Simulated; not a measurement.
**CuGe3: one candidate structure**

Aim: relax CuGe3 from this start, Cu3Au (L1_2) type (Pm-3m, No. 221), and see where it ends.

Computed with an electronic-structure code (DFT PBE, scalar-relativistic, plane waves, PAW, unless a step's input says otherwise).

1 further run of the same task is left out (it didn't finish).

## 1. The system as given

Symmetry: Pm-3m, No. 221, cubic system. The conventional cell has a = 4.011 Å, b = 4.011 Å, c = 4.011 Å, α = 90.00°, β = 90.00°, γ = 90.00°. Around Cu (site symmetry m-3m) lie 12 Ge at 2.84 Å. Ge (site symmetry 4/mmm) has 4 Cu at 2.84 Å and 8 Ge at 2.84 Å as nearest neighbours.

As a file:

```cif
data_structure
_symmetry_space_group_name_H-M 'Pm-3m'
_symmetry_Int_Tables_number 221
_cell_length_a 4.0106
_cell_length_b 4.0106
_cell_length_c 4.0106
_cell_angle_alpha 90.000
_cell_angle_beta 90.000
_cell_angle_gamma 90.000
_cell_volume 64.51
loop_
_atom_site_label
_atom_site_type_symbol
_atom_site_symmetry_multiplicity
_atom_site_Wyckoff_symbol
_atom_site_fract_x
_atom_site_fract_y
_atom_site_fract_z
_atom_site_occupancy
Cu1 Cu 1 a 0.00000 0.00000 0.00000 1
Ge1 Ge 3 c 0.00000 0.50000 0.50000 1
```

## 2. Quick check of gap, pressure and forces

input.yaml reads:

```yaml
crystal:
  lattice:
    - [4.0105650627, 0.0, 0.0]
    - [0.0, 4.0105650627, 0.0]
    - [0.0, 0.0, 4.0105650627]
  atoms:
    - { symbol: Cu, position: [0.0, 0.0, 0.0] }
    - { symbol: Ge, position: [0.0, 0.5, 0.5] }
    - { symbol: Ge, position: [0.5, 0.0, 0.5] }
    - { symbol: Ge, position: [0.5, 0.5, 0.0] }
basis:
  ecutwfc: 420
kpoints:
  mp_grid: { grid: [4, 4, 4] }
hamiltonian:
  xc: pbe
scf:
  occupations: { method: gaussian, width: 0.1 }
  lower_state_search: "off"
output:
  forces: true
  stress: true
  eigenvalues: true
```

Launch:

```bash
$ dft run input.yaml --threads 1 --pin off --max-ram 2560MiB --backend cpu --events-out ev --progress --plain --runs-dir out
```

What it wrote, cut to the lines that bear on the results:

```text
[...]
SCF converged after 7 iterations
Free energy (F): -19508.819624 eV
[...]
E sigma→0 (E₀):  -19508.816551 eV
Entropy (-TS):   -0.006145 eV (-1.536 meV/atom)
Fermi energy:    13.174512 eV
[...]
--- Forces (eV/Å), atoms counted from 1 ---
  atom   1  Cu    -0.00000000     0.00000000     0.00000000
  atom   2  Ge     0.00000000    -0.00000000     0.00000000
  atom   3  Ge     0.00000000    -0.00000000    -0.00000000
  atom   4  Ge     0.00000000    -0.00000000    -0.00000000
[...]
--- Stress (GPa, compression-positive) ---
        6.649618       0.000000       0.000000
       -0.000000       6.649618       0.000000
        0.000000       0.000000       6.649618
  P = ⅓ Tr σ = 6.6496 GPa (66.496 kbar)
--- Band table (eV; the first three rows and the last of 10) ---
[...]
```

Wall time 1.8 s (1 thread of Arm Neoverse V1, shared host); peak memory 0.31 GiB.

The probe gives pressure 6.6 GPa, largest force 0.00 eV/Å, gap on this mesh none (metal). With stress or forces this large, a rough relaxation on a coarse mesh goes ahead of the careful one.

## 3. Rough relaxation on the coarse mesh

Edit input.yaml of step 2 so:

```diff
@@ -23 +23,6 @@
   eigenvalues: true
+relax:
+  adjacent_minimum: "off"
+  f_tol: 0.04
+  max_steps: 70
+  cell: { stress_tol: 0.4 }
```

Launch:

```bash
$ dft run input.yaml --threads 1 --pin off --max-ram 2560MiB --backend cpu --events-out ev --progress --plain --runs-dir out
```

What it wrote:

```text
Warning: RAYON_NUM_THREADS=1 ignored (pool sized by the plan → 1); use --threads N
Engine: dft, aarch64-unknown-linux-gnu
Pseudopotentials: kind: paw
Pseudopotential: Cu, paw, valence charge 19, recommended cutoff 420 eV (normal), Cu.paw
Pseudopotential: Ge, paw, valence charge 14, recommended cutoff 420 eV (normal), Ge.paw
Functional definition: PBE
  parameter kappa = 0.804
  parameter beta = 0.06672455060314922
  exchange = pbe_x(kappa = kappa, mu = beta*pi^2/3)
  correlation = pbe_c(beta = beta)
Crystal: 4 atoms, lattice volume = 64.508 Å³
Basis set: ecut = 420 eV, 1237 PW (Γ), exchange–correlation on 54×54×54 points (8 copies of the dense FFT grid, shifted against one another)
Bands: 37, of which v1, the nominal top of the filled ones, is band 31 counted from 1 (30 counted from 0)
Symmetry: 48 space group operations
Space group: Pm-3m (ITA 221), of the structure as read, at distance tolerance 4.0e-5 Å
k-points: 10 of 64
Non-local potential: Cu, projectors of the file, l = 0: 3, l = 1: 2, l = 2: 3, l = 3: 1
Non-local potential: Ge, projectors of the file, l = 0: 2, l = 1: 2, l = 2: 3, l = 3: 1
PAW form: soft (Blöchl's): semilocal exchange-correlation on the pseudo side does not see the compensation charge
PAW one-centre angular grid: Cu, 590 points (default); XC on 64 Gauss nodes
PAW one-centre angular grid: Ge, 590 points (default); XC on 64 Gauss nodes
Initial density: superposition of atomic densities (neutral atoms: chi_scale 0, normalization atom), corrected by the library's trained network
Initial wavefunctions: pseudopotential atomic-orbital guess
Functional: x = pbe(κ = 0.804, μ = 0.2195149727645171), c = pbe(β = 0.06672455060314922)
SCF iter   1: F=—  HF=-19508.832084 eV  |F-HF|=—  |Δ(HF+E_count)|=         —  Δρ=8.27e-3  dr2=4.32e-2  ethr=1.77e-3  ⟨swp⟩=5.0  Hψ=1226  notcnv=0
preconditioner: auto → Resta (q_TF=auto, 2.703 Å⁻¹)  ε∞=3.9  [insulator: Δε(μ)=0.145 eV  Ē_g=19.732 eV  σ=0.100 eV  W_gap=0.69  n_scr=18 (ndim 8)  ℏωp=33.7 eV  f_vac=0.000  D(μ)=0.93/eV (n_scr^D=6)  ε∞_Penn≈3.9]
SCF iter   2: F=—  HF=-19508.822783 eV  |F-HF|=—  |Δ(HF+E_count)|=   9.30e-3  Δρ=2.31e-3  dr2=7.75e-3  ethr=7.08e-5  ⟨swp⟩=2.0  Hψ=538  notcnv=0  defer=1
SCF iter   3: F=—  HF=-19508.820192 eV  |F-HF|=—  |Δ(HF+E_count)|=   2.59e-3  Δρ=1.61e-3  dr2=1.89e-3  ethr=1.27e-5  ⟨swp⟩=2.0  Hψ=466  notcnv=0  defer=2
SCF iter   4: F=—  HF=-19508.819666 eV  |F-HF|=—  |Δ(HF+E_count)|=   5.27e-4  Δρ=2.53e-4  dr2=2.98e-5  ethr=3.10e-6  ⟨swp⟩=2.0  Hψ=473  notcnv=0  defer=2
SCF iter   5: F=—  HF=-19508.819624 eV  |F-HF|=—  |Δ(HF+E_count)|=   4.17e-5  Δρ=5.95e-5  dr2=5.94e-6  ethr=4.88e-8  ⟨swp⟩=2.0  Hψ=667  notcnv=0  defer=2
SCF iter   6: F=—  HF=-19508.819624 eV  |F-HF|=—  |Δ(HF+E_count)|=   1.62e-7  Δρ=1.12e-5  dr2=5.42e-8  ethr=1.64e-10  ⟨swp⟩=6.5  Hψ=1642  notcnv=0
SCF iter   7: F=-19508.819624 eV  HF=-19508.819624 eV  |F-HF|=6.51e-9  |Δ(HF+E_count)|=   2.86e-8  Δρ=6.13e-6  dr2=1.69e-8  ethr=8.88e-11  ⟨swp⟩=4.1  Hψ=1108  notcnv=0
SCF 1 converged in 7 iterations: F = -19508.819624 eV  dr2 = 1.69e-8
relax step   1: F+E_penalty+E_count = -19508.81962370 eV  Δ(F+E_penalty+E_count) = +0.000e0 eV  max|allowed force component| = 2.792e-29 eV/Å  Δτ_max = 0.0000 Å  P = +6.650 GPa  Ω = 64.508 Å³  (7 SCF iters, dr2 threshold 1.00e-7 eV, accepted)
Crystal: 4 atoms, lattice volume = 70.984 Å³
Basis set: ecut = 420 eV, 1357 PW (Γ), exchange–correlation on 54×54×54 points (8 copies of the dense FFT grid, shifted against one another)
Initial density: handed on by an earlier stage of this run
Initial wavefunctions: those handed on with the density
iter 1 solved again at ethr=2.68e-4 eV; its pass at ethr=3.10e-3 eV (dr2=1.63e-1 eV) is discarded
SCF iter   1: F=—  HF=-19508.932401 eV  |F-HF|=—  |Δ(HF+E_count)|=         —  Δρ=1.68e-2  dr2=1.64e-1  ethr=2.68e-4  ⟨swp⟩=1.1  Hψ=1671  notcnv=0
preconditioner: auto → Resta (q_TF=auto, 2.660 Å⁻¹)  ε∞=3.7  [insulator: Δε(μ)=0.328 eV  Ē_g=19.356 eV  σ=0.100 eV  W_gap=0.97  n_scr=26 (ndim 8)  ℏωp=32.1 eV  f_vac=0.000  D(μ)=0.07/eV (n_scr^D=0)  ε∞_Penn≈3.7]
SCF iter   2: F=—  HF=-19508.908916 eV  |F-HF|=—  |Δ(HF+E_count)|=   2.35e-2  Δρ=2.17e-3  dr2=4.89e-3  ethr=2.68e-4  ⟨swp⟩=2.0  Hψ=484  notcnv=0
SCF iter   3: F=—  HF=-19508.905450 eV  |F-HF|=—  |Δ(HF+E_count)|=   3.47e-3  Δρ=2.18e-3  dr2=4.61e-3  ethr=8.02e-6  ⟨swp⟩=2.0  Hψ=755  notcnv=0
SCF iter   4: F=—  HF=-19508.904607 eV  |F-HF|=—  |Δ(HF+E_count)|=   8.43e-4  Δρ=4.99e-4  dr2=6.81e-5  ethr=7.56e-6  ⟨swp⟩=2.0  Hψ=431  notcnv=0
SCF iter   5: F=—  HF=-19508.904645 eV  |F-HF|=—  |Δ(HF+E_count)|=   3.86e-5  Δρ=2.76e-4  dr2=4.76e-5  ethr=1.12e-7  ⟨swp⟩=2.0  Hψ=664  notcnv=0
SCF iter   6: F=—  HF=-19508.904641 eV  |F-HF|=—  |Δ(HF+E_count)|=   4.45e-6  Δρ=5.63e-5  dr2=2.02e-6  ethr=7.80e-8  ⟨swp⟩=2.5  Hψ=524  notcnv=0
SCF iter   7: F=-19508.904640 eV  HF=-19508.904640 eV  |F-HF|=6.78e-8  |Δ(HF+E_count)|=   4.18e-7  Δρ=1.06e-5  dr2=5.92e-8  ethr=6.56e-10  ⟨swp⟩=6.7  Hψ=1496  notcnv=0
SCF 2 converged in 7 iterations: F = -19508.904640 eV  dr2 = 5.92e-8
relax step   2: F+E_penalty+E_count = -19508.90464043 eV  Δ(F+E_penalty+E_count) = -8.502e-2 eV  max|allowed force component| = 1.106e-29 eV/Å  Δτ_max = 0.0000 Å  P = -1.742 GPa  Ω = 70.984 Å³  energy of the carried Pulay correction = -2.154e-3 eV  (7 SCF iters, dr2 threshold 4.00e-7 eV, accepted)
Crystal: 4 atoms, lattice volume = 69.535 Å³
iter 1 solved again at ethr=1.23e-5 eV; its pass at ethr=3.10e-3 eV (dr2=7.50e-3 eV) is discarded
SCF iter   1: F=—  HF=-19508.915134 eV  |F-HF|=—  |Δ(HF+E_count)|=         —  Δρ=3.61e-3  dr2=7.57e-3  ethr=1.23e-5  ⟨swp⟩=1.0  Hψ=1623  notcnv=0
preconditioner: auto → Resta (q_TF=auto, 2.669 Å⁻¹)  ε∞=3.8  [insulator: Δε(μ)=0.335 eV  Ē_g=19.365 eV  σ=0.100 eV  W_gap=0.98  n_scr=26 (ndim 8)  ℏωp=32.4 eV  f_vac=0.000  D(μ)=0.08/eV (n_scr^D=0)  ε∞_Penn≈3.8]
SCF iter   2: F=—  HF=-19508.914146 eV  |F-HF|=—  |Δ(HF+E_count)|=   9.88e-4  Δρ=5.26e-4  dr2=4.07e-4  ethr=1.23e-5  ⟨swp⟩=2.0  Hψ=427  notcnv=0
SCF iter   3: F=—  HF=-19508.913989 eV  |F-HF|=—  |Δ(HF+E_count)|=   1.58e-4  Δρ=4.71e-4  dr2=2.12e-4  ethr=6.67e-7  ⟨swp⟩=2.0  Hψ=469  notcnv=0
SCF iter   4: F=—  HF=-19508.913906 eV  |F-HF|=—  |Δ(HF+E_count)|=   8.22e-5  Δρ=7.54e-5  dr2=2.86e-6  ethr=3.47e-7  ⟨swp⟩=2.0  Hψ=435  notcnv=0
SCF iter   5: F=—  HF=-19508.913909 eV  |F-HF|=—  |Δ(HF+E_count)|=   2.67e-6  Δρ=1.35e-5  dr2=7.70e-8  ethr=4.69e-9  ⟨swp⟩=2.0  Hψ=677  notcnv=0
SCF iter   6: F=-19508.913909 eV  HF=-19508.913909 eV  |F-HF|=1.03e-8  |Δ(HF+E_count)|=   5.16e-8  Δρ=4.85e-6  dr2=9.59e-9  ethr=1.26e-10  ⟨swp⟩=4.1  Hψ=1216  notcnv=0
SCF 3 converged in 6 iterations: F = -19508.913909 eV  dr2 = 9.59e-9
relax step   3: F+E_penalty+E_count = -19508.91390899 eV  Δ(F+E_penalty+E_count) = -9.269e-3 eV  max|allowed force component| = 2.498e-30 eV/Å  Δτ_max = 0.0000 Å  P = -0.177 GPa  Ω = 69.535 Å³  energy of the carried Pulay correction = -1.690e-3 eV  (6 SCF iters, dr2 threshold 4.00e-7 eV, accepted)
Basis set: ecut = 420 eV, 1357 PW (Γ), exchange–correlation on 60×60×60 points (8 copies of the dense FFT grid, shifted against one another)
Initial wavefunctions: pseudopotential atomic-orbital guess (no wavefunctions were taken with the density)
iter 1 solved again at ethr=9.61e-8 eV; its pass at ethr=3.10e-3 eV (dr2=5.86e-5 eV) is discarded
SCF iter   1: F=—  HF=-19508.904980 eV  |F-HF|=—  |Δ(HF+E_count)|=         —  Δρ=1.92e-3  dr2=5.69e-5  ethr=9.61e-8  ⟨swp⟩=3.0  Hψ=2097  notcnv=0
preconditioner: auto → Resta (q_TF=auto, 2.669 Å⁻¹)  ε∞=3.8  [insulator: Δε(μ)=0.344 eV  Ē_g=19.377 eV  σ=0.100 eV  W_gap=0.98  n_scr=26 (ndim 8)  ℏωp=32.4 eV  f_vac=0.000  D(μ)=0.08/eV (n_scr^D=0)  ε∞_Penn≈3.8]
SCF iter   2: F=—  HF=-19508.913050 eV  |F-HF|=—  |Δ(HF+E_count)|=   8.07e-3  Δρ=9.73e-4  dr2=1.44e-5  ethr=9.33e-8  ⟨swp⟩=2.0  Hψ=483  notcnv=0
SCF iter   3: F=—  HF=-19508.915692 eV  |F-HF|=—  |Δ(HF+E_count)|=   2.64e-3  Δρ=5.61e-5  dr2=8.92e-7  ethr=2.36e-8  ⟨swp⟩=2.0  Hψ=479  notcnv=0
SCF iter   4: F=—  HF=-19508.915708 eV  |F-HF|=—  |Δ(HF+E_count)|=   1.61e-5  Δρ=8.09e-6  dr2=1.44e-8  ethr=1.46e-9  ⟨swp⟩=2.0  Hψ=669  notcnv=0
iter 5 did not close the SCF: its close was put off for the readings that it lacked (scf_convergence_deferred on its scf_iter line)
SCF iter   5: F=-19508.915708 eV  HF=-19508.915708 eV  |F-HF|=1.46e-11  |Δ(HF+E_count)|=   1.07e-7  Δρ=2.04e-6  dr2=2.51e-9  ethr=2.35e-11  ⟨swp⟩=2.0  Hψ=389  notcnv=0
SCF iter   6: F=-19508.915708 eV  HF=-19508.915708 eV  |F-HF|=2.55e-11  |Δ(HF+E_count)|=  6.11e-10  Δρ=3.02e-7  dr2=4.55e-11  ethr=4.12e-12  ⟨swp⟩=3.0  Hψ=1173  notcnv=0
SCF 4 converged in 6 iterations: F = -19508.915708 eV  dr2 = 4.55e-11
relax step   4: F+E_penalty+E_count = -19508.91570782 eV  Δ(F+E_penalty+E_count) = -1.799e-3 eV  max|allowed force component| = 4.185e-30 eV/Å  Δτ_max = 0.0000 Å  P = -0.166 GPa  Ω = 69.535 Å³  stress off target by 1.66e-1 GPa  SCF on the basis re-selected at this cell (its energy is not comparable with the rows above)  (6 SCF iters)
basis re-selected at this cell: Δ(F+E_penalty+E_count) = -1.799e-3 eV, ΔP = +0.011 GPa vs the last step (what re-selecting the basis moved, of the pressure what is left beyond the Pulay correction that the steps carried, after the strain that the cell walked since its last selection, with what the two solves' SCF thresholds leave and, on support functions, any second-order correction that the steps lacked; it is no measure of the basis error at this ecutwfc). The dense FFT grid was sized anew with the basis: this SCF ran on 30×30×30 points, the steps before it on 27×27×27, so part of this shift can come from that change (see relax.cell in the input reference). This SCF's stress stands 1.66e-1 GPa from its target on what of the cell is left free (relax.cell.stress_tol is 4.00e-1 GPa) and its largest allowed force component is 4.18e-30 eV/Å (relax.f_tol is 4.00e-2 eV/Å): within both
SCF converged after 6 iterations
Free energy (F): -19508.915708 eV
Harris-Foulkes:  -19508.915708 eV  (|F-HF|=2.55e-11)
Internal energy: -19508.915321 eV  (E = F + TS)
E sigma→0 (E₀):  -19508.915515 eV
Entropy (-TS):   -0.000387 eV (-0.097 meV/atom)
Fermi energy:    11.907983 eV
--- Per-component energies (eV) ---
  E_band       = -755.221983
  E_kinetic    = 630.257838
  E_local      = -11076.336022  (includes V_loc(G=0)·N_el)
  E_nonlocal   = 1643.106942
  E_hartree    = 4869.402610
  E_xc         = -315.013028
  E_vxc        = -307.318365  (∫ρ·V_xc dr)
  E_paw        = -7718.745457  (= ΣΔE_a)
  E_vpaw       = -1383.738992  (= ΣTr[D̂ρ^β])
  E_aug_tail   = 0.000921  (compensation charges beyond the density's cutoff)
  E_ewald      = -7541.589126
  E_smearing   = -0.000387  (= −TS)
  E_closure    = -0.000000  (closes the sum)
  Σ components = -19508.915708   (vs F -19508.915708, Δ=0.00e0)
--- Forces (eV/Å), atoms counted from 1 ---
  atom   1  Cu     0.00000000     0.00000000     0.00000000
  atom   2  Ge     0.00000000    -0.00000000     0.00000000
  atom   3  Ge     0.00000000    -0.00000000    -0.00000000
  atom   4  Ge    -0.00000000    -0.00000000     0.00000000
  max |Σ_I F_I| component: 1.27e-29 eV/Å
--- Stress (GPa, compression-positive) ---
       -0.165774      -0.000000       0.000000
        0.000000      -0.165774       0.000000
        0.000000       0.000000      -0.165774
  P = ⅓ Tr σ = -0.1658 GPa (-1.658 kbar)
--- Band table (eV; the first three rows and the last of 10) ---
  k-point 0: bands = ["-100.5991", "-57.9904", "-57.9904", "-57.9904", "-12.8420", "-12.8420", "-12.8420", "-12.8196", "-12.7993", "-12.7993", "-12.7502", "-12.7502", "-12.7502", "-12.7004", "-12.7004", "-12.6942", "-12.6581", "-12.6581", "-12.6581", "-0.9087", "6.3751", "6.3751", "8.2819", "8.2819", "8.2819", "9.1588", "9.1588", "9.1588", "9.7044", "9.7044", "11.7594", "15.1055", "15.1055", "15.1055", "17.1611", "17.1611", "17.1611"]
  k-point 1: bands = ["-100.5991", "-57.9904", "-57.9904", "-57.9904", "-12.8379", "-12.8179", "-12.8179", "-12.8041", "-12.7966", "-12.7852", "-12.7541", "-12.7504", "-12.7504", "-12.7137", "-12.7064", "-12.6999", "-12.6848", "-12.6848", "-12.6581", "-0.3869", "3.9976", "6.7424", "8.3521", "8.3521", "8.9884", "9.1666", "9.2982", "9.6054", "9.6054", "10.4726", "13.6580", "13.6580", "13.9064", "14.1653", "14.7972", "16.8073", "16.8073"]
  k-point 2: bands = ["-100.5990", "-57.9905", "-57.9904", "-57.9904", "-12.8334", "-12.7965", "-12.7770", "-12.7740", "-12.7740", "-12.7636", "-12.7585", "-12.7484", "-12.7484", "-12.7358", "-12.7337", "-12.7337", "-12.7261", "-12.6995", "-12.6581", "0.7410", "1.9017", "7.3748", "8.3709", "8.3709", "8.5778", "9.1743", "9.2436", "11.0032", "11.0032", "11.3644", "11.3644", "11.5141", "12.6743", "13.1958", "17.5929", "17.5929", "18.9320"]
  k-point 9: bands = ["-100.5991", "-57.9905", "-57.9905", "-57.9905", "-12.8095", "-12.8006", "-12.8006", "-12.8006", "-12.7955", "-12.7955", "-12.7955", "-12.7368", "-12.7368", "-12.7148", "-12.7148", "-12.7148", "-12.6796", "-12.6796", "-12.6796", "3.9550", "3.9550", "3.9550", "6.0936", "7.2506", "7.2506", "7.2506", "9.2988", "9.2988", "9.6154", "9.6154", "9.6154", "10.2060", "19.6202", "19.6202", "19.8048", "19.8048", "19.8048"]
--- Relaxed structure (3 steps of the walk, 3 accepted, 1 SCFs on fresh bases) ---
  F+E_penalty+E_count = -19508.91570782 eV   max|allowed force component| = 4.185e-30 eV/Å   (the final SCF, on the basis selected at the relaxed cell)
  cell:  # Å, volume = 69.5354 Å³
    - [4.112146646017452, 1.4123486258839729e-33, 6.419766481290786e-35]
    - [1.4123486258839729e-33, 4.112146646017452, 2.5679065925163143e-34]
    - [-1.925929944387236e-34, 2.5679065925163143e-34, 4.112146646017452]
  atoms:
    - { symbol: Cu, position: [-2.401070565221639e-35, -5.3148697407142886e-36, 2.0008921376816472e-36] }
    - { symbol: Ge, position: [8.003568550732741e-36, 0.5, 0.5] }
    - { symbol: Ge, position: [0.5, -1.3130854653530322e-36, 0.5] }
    - { symbol: Ge, position: [0.5, 0.5, -1.8281710617030618e-48] }
```

It took 7.4 s on 1 thread of Arm Neoverse V1, shared host; peak memory 0.34 GiB.

Relaxation path:

```
step  energy from step 1 (eV/cell)  largest force component (eV/Å)  pressure (GPa)  volume (Å³)
   1                        0.0000                          0.0000            6.65        64.51
   2                       -0.0850                          0.0000           -1.74        70.98
   3                       -0.0943                          0.0000           -0.18        69.54
   4                       -0.0961                          0.0000           -0.17        69.54
```

Step 1 is the start. Step 4 repeats the geometry before it on a plane-wave basis chosen anew for that cell, so its energy need not be comparable with the rows above.

|  | before | after | change |
| --- | --- | --- | --- |
| a (Å) | 4.011 | 4.112 | +2.5 % |
| b (Å) | 4.011 | 4.112 | +2.5 % |
| c (Å) | 4.011 | 4.112 | +2.5 % |
| volume (Å³/atom) | 16.13 | 17.38 | +7.8 % |
| shortest distance (Å) | 2.836 | 2.908 | +2.5 % |
| space group (0.01 Å) | Pm-3m | Pm-3m | same |

The run keeps the 48 symmetry operations of the start, so it could not have lowered the symmetry.

(Part 1 of 3 ends here.)
